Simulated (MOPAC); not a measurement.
# C2HClFSi (SMILES C#C[Si](F)Cl) at PM6-DH2X (COSMO methanol)

Aim: the energy difference between two shapes of C2HClFSi at PM6-DH2X (COSMO methanol), from 2 runs. 

The results are computed with MOPAC 23.2.5.

6 further runs of the same task are left out: 1 that didn't finish, 5 set aside as unsound or not needed.

**1. The structure to begin with**

C2HClFSi: 6 atoms, total charge 0, spin state doublet. SMILES: `C#C[Si](F)Cl`. The shape is that of a GFN2-xTB optimisation.

Bond lengths: C1–C2 1.205 Å, C2–Si3 1.831 Å, Si3–F4 1.622 Å, Si3–Cl5 2.014 Å, C1–H6 1.052 Å. Angles: C1–C2–Si3 170.4°, C2–Si3–F4 106.8°, C2–Si3–Cl5 116.5°, F4–Si3–Cl5 105.9°, C2–C1–H6 176.0°.

**2. Energy and one-electron properties at PM6-DH2X (COSMO methanol)**

File c2hclfsi.mop:

```
PM6-DH2X BONDS EPS=32.6 UHF DOUBLET BONDS 1SCF PRTINT AUX(PRECISION=6) T=10M THREADS=1
C2HClFSi properties

C     -1.728800 +1     0.189210 +1    -0.492600 +1
C     -0.590410 +1    -0.007900 +1    -0.148460 +1
Si     1.076360 +1    -0.603570 +1     0.319630 +1
F      1.332890 +1    -0.124650 +1     1.847420 +1
Cl     2.622820 +1     0.116020 +1    -0.751220 +1
H     -2.712860 +1     0.430880 +1    -0.774770 +1
```

The run is started by

```bash
mopac c2hclfsi.mop
```

c2hclfsi.out:

```text
MOPAC v23.2.5
PM6-DH2X CALCULATION RESULTS

 *  PM6-DH2X   - CORRECT DISPERSION, HALOGEN AND HYDROGEN BOND TERMS USING PM6-DH2X
 *  DOUBLET    - SPIN STATE DEFINED AS A DOUBLET
 *  UHF        - UNRESTRICTED HARTREE-FOCK CALCULATION
 *  EPS=32.6   - USE COSMO IMPLICIT SOLVATION MODEL
 *  1SCF       - DO 1 SCF AND THEN STOP
 *  THREADS=1  - MULTI-THREADING NOT USED
 *  PRTINT     - INTERATOMIC DISTANCES TO BE PRINTED
 *  AUX        - OUTPUT AUXILIARY INFORMATION
 *  BONDS      - FINAL BOND-ORDER MATRIX TO BE PRINTED
PM6-DH2X BONDS EPS=32.6 UHF DOUBLET BONDS 1SCF PRTINT AUX(PRECISION=6) T=10M THREADS=1
 C2HClFSi properties

   ATOM   CHEMICAL          X               Y               Z
  NUMBER   SYMBOL      (ANGSTROMS)     (ANGSTROMS)     (ANGSTROMS)

     1       C         -1.72880000  *   0.18921000  *  -0.49260000  *
     2       C         -0.59041000  *  -0.00790000  *  -0.14846000  *
     3      Si          1.07636000  *  -0.60357000  *   0.31963000  *
     4       F          1.33289000  *  -0.12465000  *   1.84742000  *
     5      Cl          2.62282000  *   0.11602000  *  -0.75122000  *
     6       H         -2.71286000  *   0.43088000  *  -0.77477000  *

          CARTESIAN COORDINATES

    NO.       ATOM           X           Y           Z

     1         C         -1.7288      0.1892     -0.4926
     2         C         -0.5904     -0.0079     -0.1485
     3        Si          1.0764     -0.6036      0.3196
     4         F          1.3329     -0.1247      1.8474
     5        Cl          2.6228      0.1160     -0.7512
     6         H         -2.7129      0.4309     -0.7748

           Empirical Formula: C2 H Si F Cl  =     6 atoms

      MOLECULAR POINT GROUP   :   C1

 DOUBLET STATE CALCULATION

          UHF CALCULATION, NO. OF ALPHA ELECTRONS =   14
                           NO. OF BETA  ELECTRONS =   13

            INTERATOMIC DISTANCES

                  C  1       C  2      Si  3       F  4      Cl  5       H  6
 ------------------------------------------------------------------------------
     C    1   0.000000
     C    2   1.205494   0.000000
    Si    3   3.026077   1.830861   0.000000
     F    4   3.866283   2.774212   1.621516   0.000000
    Cl    5   4.359913   3.271624   2.013968   2.911146   0.000000
     H    6   1.051855   2.256011   4.077498   4.853101   5.345014   0.000000

          *********************************************
          *                                           *
          *                 WARNING                   *
          *                                           *
          *********************************************

          Dispersion parameters missing for Silicon

          *********************************************
          *                                           *
          *              END OF WARNING               *
          *                                           *
          *********************************************

 -------------------------------------------------------------------------------
 PM6-DH2X BONDS EPS=32.6 UHF DOUBLET BONDS 1SCF PRTINT AUX(PRECISION=6) T=10M THREADS=1
 C2HClFSi properties

     1SCF WAS SPECIFIED, SO BFGS WAS NOT USED
     SCF FIELD WAS ACHIEVED

                              PM6-DH2X CALCULATION

          FINAL HEAT OF FORMATION =        -45.90891 KCAL/MOL =    -192.08288 KJ/MOL
          VAN DER WAALS AREA      =        129.14 SQUARE ANGSTROMS

          DIELECTRIC ENERGY       =         -0.11909 EV
          COSMO AREA              =        129.14 SQUARE ANGSTROMS
          COSMO VOLUME            =        117.42 CUBIC ANGSTROMS

          IONIZATION POTENTIAL    =          7.659689 EV
          ALPHA SOMO LUMO (EV)    =         -7.660 -0.622
          BETA  SOMO LUMO (EV)    =        -11.397 -1.667
          NO. OF ALPHA ELECTRONS  =         14
          NO. OF BETA  ELECTRONS  =         13
          MOLECULAR WEIGHT        =        107.5668         POINT GROUP:  C1

          MOLECULAR DIMENSIONS (Angstroms)

            Atom       Atom       Distance
            H     6   Cl     5     5.34501
            F     4    H     6     2.62336
           Si     3    F     4     0.67365

          SCF CALCULATIONS        =          2

          WALL-CLOCK TIME         =      0.023 SECONDS
          COMPUTATION TIME        =      0.023 SECONDS

   ATOM   CHEMICAL          X               Y               Z
  NUMBER   SYMBOL      (ANGSTROMS)     (ANGSTROMS)     (ANGSTROMS)

     1       C         -1.72880000  *   0.18921000  *  -0.49260000  *
     2       C         -0.59041000  *  -0.00790000  *  -0.14846000  *
     3      Si          1.07636000  *  -0.60357000  *   0.31963000  *
     4       F          1.33289000  *  -0.12465000  *   1.84742000  *
     5      Cl          2.62282000  *   0.11602000  *  -0.75122000  *
     6       H         -2.71286000  *   0.43088000  *  -0.77477000  *

                             CARTESIAN COORDINATES

   1    C       -1.728800000     0.189210000    -0.492600000
   2    C       -0.590410000    -0.007900000    -0.148460000
   3   Si        1.076360000    -0.603570000     0.319630000
   4    F        1.332890000    -0.124650000     1.847420000
   5   Cl        2.622820000     0.116020000    -0.751220000
   6    H       -2.712860000     0.430880000    -0.774770000

            INTERATOMIC DISTANCES

                  C  1       C  2      Si  3       F  4      Cl  5       H  6
 ------------------------------------------------------------------------------
     C    1   0.000000
     C    2   1.205494   0.000000
    Si    3   3.026077   1.830861   0.000000
     F    4   3.866283   2.774212   1.621516   0.000000
    Cl    5   4.359913   3.271624   2.013968   2.911146   0.000000
     H    6   1.051855   2.256011   4.077498   4.853101   5.345014   0.000000

           Empirical Formula: C2 H Si F Cl  =     6 atoms

      MOLECULAR POINT GROUP   :   C1

          ALPHA EIGENVALUES
 -40.15815 -26.56146 -26.44476 -19.46086 -17.17887 -15.59115 -15.46853 -14.75773
 -13.40369 -12.20395 -12.08924 -11.56271 -11.42361  -7.65969  -0.62224  -0.33327
   0.54512   0.94721   0.99302   1.57436   2.43970   2.49674   2.95596   3.93554
   5.73587   7.00927  88.24929  88.34573  88.38575  88.71154  88.71207

           BETA EIGENVALUES
 -40.06106 -26.51397 -25.91217 -19.33685 -17.07388 -15.62836 -15.49306 -14.58382
 -13.04347 -12.07931 -12.01207 -11.52456 -11.39739  -1.66694  -0.19541  -0.01048
   0.72535   1.12806   1.28985   1.61878   2.46987   2.58201   3.23701   4.22497
   5.75843   7.03175  88.41647  88.47945  88.51825  88.75190  88.75247

              NET ATOMIC CHARGES AND DIPOLE CONTRIBUTIONS

  ATOM NO.   TYPE          CHARGE      No. of ELECS.   s-Pop       p-Pop       d-Pop
    1          C          -0.102812        4.1028     1.17763     2.92518
    2          C          -0.274481        4.2745     1.20010     3.07438
    3         Si           0.671379        3.3286     1.28585     1.19876     0.84401
    4          F          -0.355906        7.3559     1.93572     5.42019
    5         Cl          -0.141088        7.1411     1.99207     5.14712     0.00189
    6          H           0.202907        0.7971     0.79709
 DIPOLE           X         Y         Z       TOTAL
 POINT-CHG.    -1.597    -1.475    -1.934     2.910
 HYBRID        -0.733     0.606     0.218     0.976
 SUM           -2.330    -0.869    -1.716     3.022

          ATOMIC ORBITAL ELECTRON POPULATIONS

     Atom    s        px        py        pz      x^2-y^2     xz        z^2       yz        xy
    1  C   1.17763   1.03144   0.94022   0.95352
    2  C   1.20010   1.06446   1.00448   1.00544
    3 Si   1.28585   0.49217   0.42050   0.28609   0.20480   0.17924   0.23923   0.11987   0.10087
    4  F   1.93572   1.88443   1.86151   1.67425
    5 Cl   1.99207   1.60632   1.80052   1.74029   0.00039   0.00070   0.00032   0.00017   0.00031
    6  H   0.79709

                    (SZ)    =    0.500000
                    (S**2)  =    0.752463

          ATOMIC ORBITAL SPIN POPULATIONS

    Atom   Total    s     px     py     pz   x^2-y^2  xz     z^2    yz     xy
         Atomic
    1  C -0.0084  0.001  0.004 -0.002 -0.011
    2  C  0.0840  0.031  0.035  0.006  0.012
    3 Si  0.7672  0.363  0.008  0.231  0.003  0.125 -0.001  0.033  0.003  0.003
    4  F  0.0369  0.001 -0.004  0.013  0.027
    5 Cl  0.1173  0.001  0.034  0.050  0.033  0.000  0.000  0.000  0.000  0.000
    6  H  0.0030  0.003

          BONDING CONTRIBUTION OF EACH ALPHA M.O.

  0.1414  0.8236  0.1660  0.7758  0.6024  0.2889  0.2427  0.5728  0.7570  0.4521
  0.3936  0.9204  0.8185  0.2197 -0.4337 -0.3353 -0.3682 -0.6418 -0.4562 -0.3496
 -0.6630 -0.6404 -0.6712 -0.6552 -0.9823 -0.9744 -0.0023 -0.0004 -0.0007 -0.0001
 -0.0001

          BONDING CONTRIBUTION OF EACH BETA  M.O.

  0.1459  0.9462  0.0689  0.8755  0.7556  0.2657  0.2532  0.6886  0.8859  0.5049
  0.4042  0.9071  0.7911 -0.5968 -0.4085 -0.3612 -0.3091 -0.3941 -0.5128 -0.3531
 -0.6581 -0.6250 -0.6647 -0.6633 -0.9748 -0.9684 -0.0017 -0.0004 -0.0007 -0.0001
 -0.0000

            (VALENCIES)   BOND ORDERS

     1  C     (3.941)     2  C 2.928     6  H 0.961     3 Si 0.105

     2  C     (3.905)     1  C 2.928     3 Si 0.963     5 Cl 0.014

     3 Si     (4.076)     5 Cl 1.225     4  F 1.046     2  C 0.963     1  C 0.105

     4  F     (1.097)     3 Si 1.046     5 Cl 0.017

     5 Cl     (1.347)     3 Si 1.225     4  F 0.017     2  C 0.014

     6  H     (0.959)     1  C 0.961

 *                    *
 * JOB ENDED NORMALLY *
 *                    *

 TOTAL JOB TIME:             0.04 SECONDS

 == MOPAC DONE ==
```

Wall time 0.06 s (1 thread of Intel Xeon Platinum 8259CL at 2.50GHz (Skylake/Cascade Lake), shared host).

Atomic charges (e):

```
atom  program's own
  C1         -0.103
  C2         -0.274
 Si3         +0.671
  F4         -0.356
 Cl5         -0.141
  H6         +0.203
```

**3. The distorted shape**

File c2hclfsi.mop:

```
PM6-DH2X DOUBLET PRTINT BONDS 1SCF EPS=32.6 BONDS THREADS=1 AUX(PRECISION=6)
PM6-DH2X properties
C#C[Si](F)Cl
C -1.733404 1 0.257733 1 -0.379860 1
C -0.607400 1 -0.060835 1 -0.133051 1
Si 1.013326 1 -0.643202 1 0.368592 1
F 1.305698 1 -0.114800 1 1.844363 1
Cl 2.552020 1 0.062893 1 -0.735324 1
H -2.618458 1 0.443458 1 -0.805802 1
```

The run is started by

```bash
mopac c2hclfsi.mop
```

c2hclfsi.out:

```text
MOPAC v23.2.5
PM6-DH2X CALCULATION RESULTS

 *  PM6-DH2X   - CORRECT DISPERSION, HALOGEN AND HYDROGEN BOND TERMS USING PM6-DH2X
 *  DOUBLET    - SPIN STATE DEFINED AS A DOUBLET
 *  EPS=32.6   - USE COSMO IMPLICIT SOLVATION MODEL
 *  1SCF       - DO 1 SCF AND THEN STOP
 *  THREADS=1  - MULTI-THREADING NOT USED
 *  PRTINT     - INTERATOMIC DISTANCES TO BE PRINTED
 *  AUX        - OUTPUT AUXILIARY INFORMATION
 *  BONDS      - FINAL BOND-ORDER MATRIX TO BE PRINTED
PM6-DH2X DOUBLET PRTINT BONDS 1SCF EPS=32.6 BONDS THREADS=1 AUX(PRECISION=6)
 PM6-DH2X properties
 C#C[Si](F)Cl
   ATOM   CHEMICAL          X               Y               Z
  NUMBER   SYMBOL      (ANGSTROMS)     (ANGSTROMS)     (ANGSTROMS)

     1       C         -1.73340400  *   0.25773300  *  -0.37986000  *
     2       C         -0.60740000  *  -0.06083500  *  -0.13305100  *
     3      Si          1.01332600  *  -0.64320200  *   0.36859200  *
     4       F          1.30569800  *  -0.11480000  *   1.84436300  *
     5      Cl          2.55202000  *   0.06289300  *  -0.73532400  *
     6       H         -2.61845800  *   0.44345800  *  -0.80580200  *

          CARTESIAN COORDINATES

    NO.       ATOM           X           Y           Z

     1         C         -1.7334      0.2577     -0.3799
     2         C         -0.6074     -0.0608     -0.1331
     3        Si          1.0133     -0.6432      0.3686
     4         F          1.3057     -0.1148      1.8444
     5        Cl          2.5520      0.0629     -0.7353
     6         H         -2.6185      0.4435     -0.8058

           Empirical Formula: C2 H Si F Cl  =     6 atoms

      MOLECULAR POINT GROUP   :   C1

 DOUBLET STATE CALCULATION

          UHF CALCULATION, NO. OF ALPHA ELECTRONS =   14
                           NO. OF BETA  ELECTRONS =   13

            INTERATOMIC DISTANCES

                  C  1       C  2      Si  3       F  4      Cl  5       H  6
 ------------------------------------------------------------------------------
     C    1   0.000000
     C    2   1.195945   0.000000
    Si    3   2.986032   1.793753   0.000000
     F    4   3.784454   2.751912   1.594550   0.000000
    Cl    5   4.304553   3.218692   2.021084   2.870484   0.000000
     H    6   0.999620   2.179738   3.968613   4.768021   5.184944   0.000000

          *********************************************
          *                                           *
          *                 WARNING                   *
          *                                           *
          *********************************************

          Dispersion parameters missing for Silicon

          *********************************************
          *                                           *
          *              END OF WARNING               *
          *                                           *
          *********************************************

 -------------------------------------------------------------------------------
 PM6-DH2X DOUBLET PRTINT BONDS 1SCF EPS=32.6 BONDS THREADS=1 AUX(PRECISION=6)
 PM6-DH2X properties
 C#C[Si](F)Cl

     1SCF WAS SPECIFIED, SO BFGS WAS NOT USED
     SCF FIELD WAS ACHIEVED

                              PM6-DH2X CALCULATION

          FINAL HEAT OF FORMATION =        -44.31292 KCAL/MOL =    -185.40527 KJ/MOL
          VAN DER WAALS AREA      =        128.41 SQUARE ANGSTROMS

          DIELECTRIC ENERGY       =         -0.11004 EV
          COSMO AREA              =        128.41 SQUARE ANGSTROMS
          COSMO VOLUME            =        116.81 CUBIC ANGSTROMS

          IONIZATION POTENTIAL    =          7.616945 EV
          ALPHA SOMO LUMO (EV)    =         -7.617 -0.605
          BETA  SOMO LUMO (EV)    =        -11.494 -1.593
          NO. OF ALPHA ELECTRONS  =         14
          NO. OF BETA  ELECTRONS  =         13
          MOLECULAR WEIGHT        =        107.5668         POINT GROUP:  C1

          MOLECULAR DIMENSIONS (Angstroms)

            Atom       Atom       Distance
            H     6   Cl     5     5.18494
           Cl     5    F     4     2.61003
            F     4   Si     3     0.69708

          SCF CALCULATIONS        =          2

          WALL-CLOCK TIME         =      0.023 SECONDS
          COMPUTATION TIME        =      0.022 SECONDS

   ATOM   CHEMICAL          X               Y               Z
  NUMBER   SYMBOL      (ANGSTROMS)     (ANGSTROMS)     (ANGSTROMS)

     1       C         -1.73340400  *   0.25773300  *  -0.37986000  *
     2       C         -0.60740000  *  -0.06083500  *  -0.13305100  *
     3      Si          1.01332600  *  -0.64320200  *   0.36859200  *
     4       F          1.30569800  *  -0.11480000  *   1.84436300  *
     5      Cl          2.55202000  *   0.06289300  *  -0.73532400  *
     6       H         -2.61845800  *   0.44345800  *  -0.80580200  *

                             CARTESIAN COORDINATES

   1    C       -1.733404000     0.257733000    -0.379860000
   2    C       -0.607400000    -0.060835000    -0.133051000
   3   Si        1.013326000    -0.643202000     0.368592000
   4    F        1.305698000    -0.114800000     1.844363000
   5   Cl        2.552020000     0.062893000    -0.735324000
   6    H       -2.618458000     0.443458000    -0.805802000

            INTERATOMIC DISTANCES

                  C  1       C  2      Si  3       F  4      Cl  5       H  6
 ------------------------------------------------------------------------------
     C    1   0.000000
     C    2   1.195945   0.000000
    Si    3   2.986032   1.793753   0.000000
     F    4   3.784454   2.751912   1.594550   0.000000
    Cl    5   4.304553   3.218692   2.021084   2.870484   0.000000
     H    6   0.999620   2.179738   3.968613   4.768021   5.184944   0.000000

           Empirical Formula: C2 H Si F Cl  =     6 atoms

      MOLECULAR POINT GROUP   :   C1

          ALPHA EIGENVALUES
 -40.45673 -27.02048 -26.46995 -19.83920 -17.34575 -15.73370 -15.61892 -14.88094
 -13.46565 -12.24600 -12.09208 -11.64635 -11.52682  -7.61694  -0.60499  -0.36650
   0.53006   0.96354   1.02482   1.58948   2.43182   2.51138   3.10789   4.05365
   6.07297   6.96098  88.50962  88.60675  88.64860  88.97901  88.97956

           BETA EIGENVALUES
 -40.36537 -26.98682 -25.96285 -19.72392 -17.24664 -15.76846 -15.64192 -14.71454
 -13.11223 -12.13282 -12.02269 -11.61148 -11.49359  -1.59300  -0.21240  -0.06639
   0.69839   1.16937   1.34051   1.62574   2.48773   2.58356   3.36662   4.34751
   6.08817   6.98483  88.66801  88.73214  88.77281  89.01449  89.01511

              NET ATOMIC CHARGES AND DIPOLE CONTRIBUTIONS

  ATOM NO.   TYPE          CHARGE      No. of ELECS.   s-Pop       p-Pop       d-Pop
    1          C          -0.077642        4.0776     1.16548     2.91217
    2          C          -0.273039        4.2730     1.19248     3.08056
    3         Si           0.655442        3.3446     1.27042     1.19231     0.88183
    4          F          -0.334049        7.3340     1.93162     5.40243
    5         Cl          -0.159910        7.1599     1.99217     5.16578     0.00196
    6          H           0.189199        0.8108     0.81080
 DIPOLE           X         Y         Z       TOTAL
 POINT-CHG.    -1.802    -1.502    -1.650     2.868
 HYBRID        -0.691     0.653     0.156     0.964
 SUM           -2.493    -0.849    -1.494     3.028

          ATOMIC ORBITAL ELECTRON POPULATIONS

     Atom    s        px        py        pz      x^2-y^2     xz        z^2       yz        xy
    1  C   1.16548   1.02591   0.93475   0.95150
    2  C   1.19248   1.06736   1.00736   1.00584
    3 Si   1.27042   0.48467   0.42164   0.28600   0.21371   0.19264   0.24059   0.13150   0.10339
    4  F   1.93162   1.87158   1.84772   1.68313
    5 Cl   1.99217   1.61839   1.80650   1.74089   0.00041   0.00073   0.00036   0.00018   0.00030
    6  H   0.81080

                    (SZ)    =    0.500000
                    (S**2)  =    0.752257

          ATOMIC ORBITAL SPIN POPULATIONS

    Atom   Total    s     px     py     pz   x^2-y^2  xz     z^2    yz     xy
         Atomic
    1  C -0.0114  0.001  0.005 -0.006 -0.011
    2  C  0.0826  0.030  0.033  0.008  0.012
    3 Si  0.7826  0.361  0.009  0.233  0.008  0.130 -0.000  0.036  0.003  0.003
    4  F  0.0344  0.001 -0.004  0.014  0.023
    5 Cl  0.1092  0.001  0.029  0.045  0.034  0.000  0.000  0.000  0.000  0.000
    6  H  0.0027  0.003

          BONDING CONTRIBUTION OF EACH ALPHA M.O.

  0.1501  0.9416  0.0534  0.7996  0.5958  0.2999  0.2558  0.5934  0.7500  0.5533
  0.4746  0.8382  0.7018  0.2101 -0.4275 -0.3558 -0.3632 -0.6336 -0.5047 -0.3372
 -0.6637 -0.6222 -0.6785 -0.6662 -0.9874 -0.9738 -0.0023 -0.0004 -0.0007 -0.0001
 -0.0001

          BONDING CONTRIBUTION OF EACH BETA  M.O.

  0.1550  0.9531  0.0654  0.8873  0.7434  0.2787  0.2683  0.6975  0.8805  0.6182
  0.5043  0.7995  0.6650 -0.5727 -0.4123 -0.3976 -0.3055 -0.3926 -0.5486 -0.3347
 -0.6525 -0.6115 -0.6649 -0.6713 -0.9816 -0.9678 -0.0018 -0.0004 -0.0007 -0.0001
 -0.0001

            (VALENCIES)   BOND ORDERS

     1  C     (3.945)     2  C 2.865     6  H 0.950     3 Si 0.109

     2  C     (3.909)     1  C 2.865     3 Si 0.960     5 Cl 0.014

     3 Si     (4.131)     5 Cl 1.183     4  F 1.067     2  C 0.960     1  C 0.109

     4  F     (1.135)     3 Si 1.067     5 Cl 0.017

     5 Cl     (1.322)     3 Si 1.183     4  F 0.017     2  C 0.014

     6  H     (0.964)     1  C 0.950

 *                    *
 * JOB ENDED NORMALLY *
 *                    *

 TOTAL JOB TIME:             0.03 SECONDS

 == MOPAC DONE ==
```

It took 0.06 s on 1 thread of Intel Xeon Platinum 8259CL at 2.50GHz (Skylake/Cascade Lake), shared host.

Atomic charges (e):

```
atom  program's own
  C1         -0.078
  C2         -0.273
 Si3         +0.655
  F4         -0.334
 Cl5         -0.160
  H6         +0.189
```

**4. What came out**

Level: PM6-DH2X (COSMO methanol).

| quantity | value |
| --- | --- |
| first shape: dipole moment | 3.02 D |
| first shape: HOMO energy (over α and β) | -7.66 eV |
| first shape: LUMO energy (over α and β) | -1.67 eV |
| first shape: heat of formation | -45.9 kcal/mol |
| first shape: ⟨S²⟩ | 0.752 |
| distorted shape: dipole moment | 3.03 D |
| distorted shape: HOMO energy (over α and β) | -7.62 eV |
| distorted shape: LUMO energy (over α and β) | -1.59 eV |
| distorted shape: heat of formation | -44.3 kcal/mol |
| distorted shape: ⟨S²⟩ | 0.752 |
| energy change with the atoms displaced | 0.069 eV |

**Reading.** With the atoms displaced the energy rises by 0.07 eV (1.6 kcal/mol). The first shape isn't relaxed at this level, so the change isn't measured from a minimum.
